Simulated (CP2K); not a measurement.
**Ta2C under changes of volume**

One of the cells (13.774 Å³/atom); the others are scaled copies at fixed shape and fractional positions:

```xyz
3
Lattice="3.1059 0.0000 0.0000 -1.5530 2.6898 0.0000 0.0000 0.0000 4.9464" Properties=species:S:1:pos:R:3 pbc="T T T"
Ta    1.5530    0.8966    3.6999
Ta    0.0000    1.7932    1.2465
C     0.0000    0.0000    0.0000
```

| Quantity | Value |
| --- | --- |
| Program | CP2K 2026.2 |
| Functional | PBEsol |
| Potentials or basis | POTENTIAL_UZH Ta GTH-PBE-q13, C GTH-PBE-q4; TZVP-MOLOPT-PBE-GTH basis |
| Density cutoff | 6123 eV |
| k mesh | 10 × 10 × 6 |
| Occupations | fermi-dirac, width 0.05 eV |
| Spin | no spin polarisation |

```csv
volume (Å³/atom),energy over the lowest point (meV/atom),pressure (GPa),largest force (eV/Å)
12.948,?,?,?
13.223,9.61,8.9,0.370
13.499,0.00,2.4,0.178
13.774,0.94,-3.4,0.005
14.050,11.40,-8.7,0.162
14.325,30.45,-13.4,0.313
14.601,57.22,-17.6,0.453
```

Q: What does the run at 12.948 Å³/atom give?

A: Energy over the lowest point 30.93 meV/atom; pressure 16.1 GPa; largest force 0.578 eV/Å.

Worked out: A Birch-Murnaghan fit of order 3 (a polynomial in V^(-2/3)) to the other rows has its minimum at 13.61 Å³/atom with B0 = V·E''(V) = 291 GPa and B' = 4.2 at fixed shape and positions, which overstates the stiffness. It gives 30.92 meV/atom at 12.948 Å³/atom, against the run's 30.93, and -dE/dV = 16.1 GPa, against 16.1.

Energies are extrapolated to zero smearing.

Caveats: the potentials were made for another functional, which shifts forces and pressure; the basis of atomic orbitals isn't converged, which shifts pressures, moduli and gaps.

Run times: 7 timed runs behind this (PBEsol single point; inputs of 3 atoms) took 96 s to 2.9 min of wall time each (median 2.6 min), on one thread of Arm Neoverse V2. Launch command: `OMP_NUM_THREADS=1 cp2k.psmp -i ta2c_eos.inp -o ta2c_eos.out`. The hosts were shared with other jobs.
